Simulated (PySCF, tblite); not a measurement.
**C₄H₇GeN: geometry, infrared bands and NMR shifts**

What infrared bands and NMR shifts should C₄H₇GeN (`C#C[C@H]1N[CH2][GeH2]1`) show?

Programs: tblite 0.8.0 and PySCF 2.14.0, with density-fitted response routines of our own. Each step states its level of theory. These are calculated values for one molecule in the gas phase, unless marked as measured. Atoms are numbered from 0 throughout.

**1. The starting structure**

13 atoms, charge 0, multiplicity 1; geometry from: force field or distance geometry start.

Bonds of the start (Å): C0–C1 1.22, C1–C2 1.45, C2–N3 1.46, N3–C4 1.46, C4–Ge5 1.94, Ge5–C2 1.94, C0–H6 1.05, C2–H7 1.11, N3–H8 1.04, C4–H9 1.12, C4–H10 1.10, Ge5–H11 1.55, Ge5–H12 1.54.

**2. Optimising the geometry with GFN2-xTB**

The job: settings as JSON, then the geometry in Å.

```
{"job": {"kind": "relax", "xc": "GFN2-xTB", "basis": "xTB"}, "charge": 0, "multiplicity": 1}
C      2.792800    -0.271700     0.498400
C      1.669900    -0.281400     0.017900
C      0.335100    -0.310700    -0.543100
N     -0.531600    -1.227900     0.183100
C     -1.462400    -0.217200     0.685200
Ge    -0.632000     1.328800    -0.143700
H      3.758500    -0.250500     0.909700
H      0.353700    -0.517600    -1.633600
H     -1.030500    -1.841400    -0.499400
H     -2.499300    -0.373700     0.301700
H     -1.429500    -0.153800     1.783900
H      0.102500     2.233500     0.881500
H     -1.431600     1.884200    -1.337700
```

Launch:

```bash
OMP_NUM_THREADS=1 python probes_run.py task.json out
```

The driver reads the jobs from task.json and runs them one after another.

Log:

```text
step      E/eV     max force
  0    -457.79162    2.639
  1    -457.85822    6.515
  2    -458.01787    1.826
  3    -458.08883    0.954
  4    -458.15165    0.507
  5    -458.22776    0.917
  6    -458.25589    0.540
  7    -458.26723    0.258
  8    -458.27345    0.241
  9    -458.28218    0.372
 10    -458.29013    0.358
 11    -458.29614    0.196
 12    -458.29999    0.163
 13    -458.30297    0.180
 14    -458.30531    0.161
 15    -458.30661    0.092
 16    -458.30709    0.054
 17    -458.30732    0.043
 18    -458.30756    0.042
 19    -458.30781    0.044
 20    -458.30805    0.040
 21    -458.30828    0.040
 22    -458.30858    0.048
 23    -458.30902    0.066
 24    -458.30953    0.072
 25    -458.30995    0.052
 26    -458.31026    0.051
 27    -458.31055    0.052
 28    -458.31090    0.069
 29    -458.31131    0.066
 30    -458.31166    0.042
 31    -458.31189    0.037
 32    -458.31206    0.037
 33    -458.31223    0.045
 34    -458.31239    0.038
 35    -458.31251    0.028
 36    -458.31262    0.031
 37    -458.31278    0.050
 38    -458.31300    0.067
 39    -458.31326    0.065
 40    -458.31345    0.039
 41    -458.31355    0.031
 42    -458.31363    0.031
 43    -458.31374    0.032
 44    -458.31385    0.032
 45    -458.31393    0.023
 46    -458.31398    0.021
 47    -458.31402    0.017
 48    -458.31408    0.020
 49    -458.31415    0.024
 50    -458.31425    0.025
 51    -458.31437    0.032
 52    -458.31451    0.036
 53    -458.31467    0.043
 54    -458.31485    0.037
 55    -458.31505    0.036
 56    -458.31531    0.047
 57    -458.31570    0.059
 58    -458.31632    0.089
 59    -458.31728    0.115
 60    -458.31860    0.113
 61    -458.32016    0.106
 62    -458.32159    0.124
 63    -458.30878    0.748
 64    -458.32300    0.092
 65    -458.32380    0.089
 66    -458.32655    0.208
 67    -458.32905    0.137
 68    -458.33525    0.152
 69    -458.34282    0.332
 70    -458.34789    0.213
 71    -458.35224    0.367
 72    -458.35705    0.454
 73    -458.36186    0.436
 74    -458.37397    0.372
 75    -458.38264    0.385
 76    -458.38883    0.314
 77    -458.39436    0.402
 78    -458.39666    0.359
 79    -458.40307    0.188
 80    -458.40546    0.130
 81    -458.40752    0.142
 82    -458.40879    0.121
 83    -458.40962    0.132
 84    -458.41045    0.070
 85    -458.41089    0.051
 86    -458.41117    0.058
 87    -458.41139    0.045
 88    -458.41160    0.043
 89    -458.41181    0.049
 90    -458.41205    0.059
 91    -458.41229    0.050
 92    -458.41245    0.030
 93    -458.41256    0.029
 94    -458.41263    0.025
 95    -458.41271    0.034
 96    -458.41277    0.038
 97    -458.41283    0.033
 98    -458.41288    0.017
 99    -458.41290    0.012
100    -458.41292    0.011
101    -458.41294    0.014
102    -458.41297    0.018
103    -458.41299    0.017
104    -458.41302    0.013
105    -458.41303    0.010
```

Along the way: (not every step is listed)

| step | energy from step 0 (eV) | largest force (eV/Å) |
| --- | --- | --- |
| 0 | 0.0000 | 2.6388 |
| 1 | -0.0666 | 6.5148 |
| 2 | -0.2262 | 1.8261 |
| 3 | -0.2972 | 0.9538 |
| 4 | -0.3600 | 0.5071 |
| 5 | -0.4361 | 0.9169 |
| 6 | -0.4643 | 0.5400 |
| 7 | -0.4756 | 0.2576 |
| 8 | -0.4818 | 0.2409 |
| 17 | -0.5157 | 0.0426 |
| 26 | -0.5186 | 0.0510 |
| 35 | -0.5209 | 0.0275 |
| 44 | -0.5222 | 0.0319 |
| 53 | -0.5230 | 0.0428 |
| 62 | -0.5300 | 0.1242 |
| 71 | -0.5606 | 0.3673 |
| 80 | -0.6138 | 0.1300 |
| 89 | -0.6202 | 0.0486 |
| 98 | -0.6213 | 0.0169 |
| 100 | -0.6213 | 0.0111 |
| 101 | -0.6213 | 0.0144 |
| 102 | -0.6213 | 0.0184 |
| 103 | -0.6214 | 0.0170 |
| 104 | -0.6214 | 0.0127 |
| 105 | -0.6214 | 0.0099 |

Close pairs (by a distance rule), those that changed most:

| bond | before (Å) | after (Å) | change (Å) |
| --- | --- | --- | --- |
| C2–Ge5 | 1.945 | 2.022 | +0.077 |
| C4–Ge5 | 1.941 | 1.994 | +0.053 |
| Ge5–H11 | 1.552 | 1.505 | -0.048 |
| N3–H8 | 1.045 | 1.015 | -0.029 |
| C0–C1 | 1.221 | 1.199 | -0.023 |
| Ge5–H12 | 1.541 | 1.522 | -0.018 |
| C4–H9 | 1.117 | 1.100 | -0.017 |
| C1–C2 | 1.448 | 1.435 | -0.013 |

The next job starts from the end point, and lists it.

**3. Infrared spectrum with GFN2-xTB**

The job: settings as JSON, then the geometry in Å.

```
{"job": {"kind": "ir", "xc": "GFN2-xTB", "basis": "xTB"}, "charge": 0, "multiplicity": 1}
C      2.971336    -0.413463     0.139713
C      1.801767    -0.341239    -0.112417
C      0.398764    -0.260130    -0.402809
N     -0.449852    -0.893055     0.610845
C     -1.731228    -0.212272     0.468210
Ge    -0.691852     1.406882    -0.056120
H      3.996000    -0.472038     0.357258
H      0.214802    -0.635605    -1.424994
H     -0.487602    -1.905967     0.556296
H     -2.359086    -0.602693    -0.345983
H     -2.305585    -0.241349     1.394567
H     -0.209113     2.244252     1.096917
H     -1.152740     2.327162    -1.177804
```

Log:

```text
mode    cm-1     km/mol
  1     106.1      0.98
  2     125.6      0.87
  3     196.5      6.90
  4     305.7      2.62
  5     366.1      7.01
  6     409.9      9.59
  7     458.4     29.06
  8     478.8      8.74
  9     536.2    181.84
 10     565.5     75.68
 11     610.9     76.81
 12     661.3      9.39
 13     664.7     18.46
 14     767.9    147.79
 15     788.7    185.66
 16     847.5     34.27
 17     986.5      5.40
 18    1049.5     22.27
 19    1079.1     29.23
 20    1095.4      3.43
 21    1130.3     30.66
 22    1174.6      9.07
 23    1264.9     13.17
 24    1318.0      9.79
 25    1461.3      1.25
 26    1819.0    413.06
 27    1980.0    482.16
 28    2269.0     16.35
 29    2758.2     84.61
 30    2826.0    102.62
 31    2960.2     47.91
 32    3352.5     38.95
 33    3391.8      3.73
```

Which atoms move in the most intense modes:

| cm⁻¹ | km/mol | atoms |
| --- | --- | --- |
| 536 | 181.8 | H11 53 %, H12 33 % |
| 611 | 76.8 | C4 47 % |
| 768 | 147.8 | H10 24 %, H12 23 %, H9 19 %, H11 16 % |
| 789 | 185.7 | H11 38 %, H12 27 %, H10 15 % |
| 1819 | 413.1 | H12 88 %, H11 11 % |
| 1980 | 482.2 | H11 88 %, H12 11 % |
| 2758 | 84.6 | H7 93 % |
| 2826 | 102.6 | H9 92 % |

**4. Nuclear shieldings: PBE0/pcSseg-1**

Same as in step 3 but for these lines:

```diff
@@ -1,2 +1,2 @@
-{"job": {"kind": "ir", "xc": "GFN2-xTB", "basis": "xTB"}, "charge": 0, "multiplicity": 1}
+{"job": {"kind": "nmr", "xc": "PBE0", "basis": "pcSseg-1"}, "charge": 0, "multiplicity": 1}
 C      2.971336    -0.413463     0.139713
```

Level: GIAO PBE0/pcSseg-1 NMR shielding, non-relativistic, gas phase.

Log:

```text
coarse grid: 50560 points
cycle   1  E = -2287.4248859009  dE =  1.337e-01  |g| = 9.253e-01  |ddm| = 3.707e+00
cycle   2  E = -2287.3952312264  dE =  2.965e-02  |g| = 9.586e-01  |ddm| = 1.430e+00
cycle   3  E = -2287.5053596926  dE = -1.101e-01  |g| = 1.123e-01  |ddm| = 8.802e-01
cycle   4  E = -2287.5074080309  dE = -2.048e-03  |g| = 4.598e-02  |ddm| = 1.466e-01
cycle   5  E = -2287.5078895764  dE = -4.815e-04  |g| = 8.186e-03  |ddm| = 4.858e-02
cycle   6  E = -2287.5079006046  dE = -1.103e-05  |g| = 3.586e-03  |ddm| = 1.021e-02
cycle   7  E = -2287.5079030997  dE = -2.495e-06  |g| = 1.729e-03  |ddm| = 3.652e-03
final grid: 106472 points
cycle   8  E = -2287.5079106018  dE =  2.696e-06  |g| = 3.731e-03  |ddm| = 5.244e-03
cycle   9  E = -2287.5078965384  dE =  1.406e-05  |g| = 8.364e-03  |ddm| = 9.042e-03
cycle  10  E = -2287.5079140852  dE = -1.755e-05  |g| = 2.682e-04  |ddm| = 6.184e-03
cycle  11  E = -2287.5079140982  dE = -1.301e-08  |g| = 3.386e-05  |ddm| = 2.600e-04
cycle  12  E = -2287.5079140984  dE = -1.955e-10  |g| = 6.227e-06  |ddm| = 4.604e-05
converged SCF energy = -2287.5079140984

GIAO shielding tensors (ppm)
atom      isotropic    diamagn.    paramagn.     s11        s22        s33       span
  0 C      107.813     258.173    -150.360     42.251     51.505    229.684    187.433
  1 C       97.307     253.173    -155.866     -6.913     -1.542    300.376    307.289
  2 C      134.795     248.514    -113.719    101.099    135.004    168.283     67.184
  3 N      212.667     319.049    -106.382    153.091    223.538    261.373    108.281
  4 C      141.093     248.579    -107.486    108.644    131.235    183.401     74.757
  5 Ge    1430.423    2754.709   -1324.286   1358.303   1391.506   1541.461    183.158
  6 H       29.764      34.167      -4.402     25.010     25.219     39.065     14.055
  7 H       27.128      28.818      -1.690     23.672     26.624     31.090      7.418
  8 H       30.988      32.027      -1.040     22.144     29.544     41.275     19.131
  9 H       27.998      29.206      -1.209     24.081     26.089     33.823      9.742
 10 H       28.357      28.834      -0.477     24.176     25.279     35.616     11.440
 11 H       26.887      28.135      -1.248     21.382     22.242     37.039     15.657
 12 H       26.515      27.727      -1.212     20.646     21.042     37.857     17.211
```

It took 38 s on 1 thread of Arm Neoverse N1, shared host; peak memory 0.69 GiB.

The references, computed at this level on geometries of the same kind, shield at (ppm): 1H TMS 31.72, 13C TMS 186.9, 15N NH3 267.7, 73Ge GeMe4 1331. Their shielding less the atom's gives the shift. The references are single molecules in the gas phase, so shifts against H2O, NH3, PH3, H3PO4 or CFCl3 are not on the usual liquid scales and can be off by tens of ppm.

| atoms | environment | σ (ppm) | δ (ppm) |
| --- | --- | --- | --- |
| C1 | alkyne carbon | 97.3 | 89.6 |
| C0 | terminal alkyne carbon | 107.8 | 79.1 |
| C2 | propargylic sp3 CH bonded to Ge and N | 134.8 | 52.1 |
| C4 | sp3 CH2 bonded to Ge and N | 141.1 | 45.8 |
| H12 | hydrogen on a germanium bonded to 2 C, in a 4-membered ring | 26.52 | 5.20 |
| H11 | hydrogen on a germanium bonded to 2 C, in a 4-membered ring | 26.89 | 4.83 |
| H7 | hydrogen on a propargylic sp3 CH bonded to Ge and N | 27.13 | 4.59 |
| H9 | hydrogen on an sp3 CH2 bonded to Ge and N | 28.00 | 3.72 |
| H10 | hydrogen on an sp3 CH2 bonded to Ge and N | 28.36 | 3.36 |
| H6 | hydrogen on a terminal alkyne carbon | 29.76 | 1.95 |
| H8 | hydrogen on an amine nitrogen | 30.99 | 0.73 |
| N3 | amine nitrogen | 212.7 | 55.1 |
| Ge5 | germanium bonded to 2 C, 2 H, in a 4-membered ring | 1430 | -99 |

Charges from the same density, by scheme (e):

| atoms | Mulliken | IAO | Hirshfeld | ESP fit |
| --- | --- | --- | --- | --- |
| C0 | -0.39 | -0.26 | -0.13 | -0.37 |
| C1 | 0.44 | -0.02 | -0.06 | -0.16 |
| C2 | -0.40 | -0.24 | -0.05 | 0.27 |
| N3 | -0.45 | -0.41 | -0.17 | -0.63 |
| C4 | -0.25 | -0.38 | -0.11 | -0.16 |
| Ge5 | 0.45 | 0.63 | 0.36 | 0.22 |

Mayer bond orders: C0–C1 2.43, C1–C2 0.94, C2–N3 0.98, N3–C4 0.94, C4–Ge5 0.94, Ge5–C2 0.84.

Ring of atoms C2, N3, C4, Ge5: NICS(0) -4.1, NICS(1) -1.7, NICS(1)zz 3.4 ppm (means of both faces).

**5. What came out**

| quantity | value |
| --- | --- |
| strongest single infrared mode (GFN2-xTB) | 1980 cm⁻¹, 482 km/mol |
| zero-point energy (GFN2-xTB) | 56.9 kcal/mol |
| 13C shifts against TMS (PBE0/pcSseg-1) | 89.6, 79.1, 52.1, 45.8 ppm |
| 1H shifts against TMS (PBE0/pcSseg-1) | 5.20, 4.83, 4.59, 3.72, 3.36, 1.95, 0.73 ppm |
| 15N shifts against NH3 (PBE0/pcSseg-1) | 55.1 ppm |
| 73Ge shifts against GeMe4 (PBE0/pcSseg-1) | -99 ppm |

Over 105 steps the energy fell by 0.621 eV; of the close pairs, C2–Ge5 changed most, 1.945 to 2.022 Å. No mode is imaginary among the 33: a minimum at this level. The strongest single mode, at 1980 cm⁻¹, moves mainly H11. Unscaled tight-binding wavenumbers are off by several per cent, some by more. Its intensities can rank the bands wrongly. At PBE0/pcSseg-1: The widest tensor belongs to C1: span 307 ppm, with a paramagnetic part of -156 ppm. Spin-orbit coupling is left out, which matters for shieldings and couplings at and beside the heavy atoms.
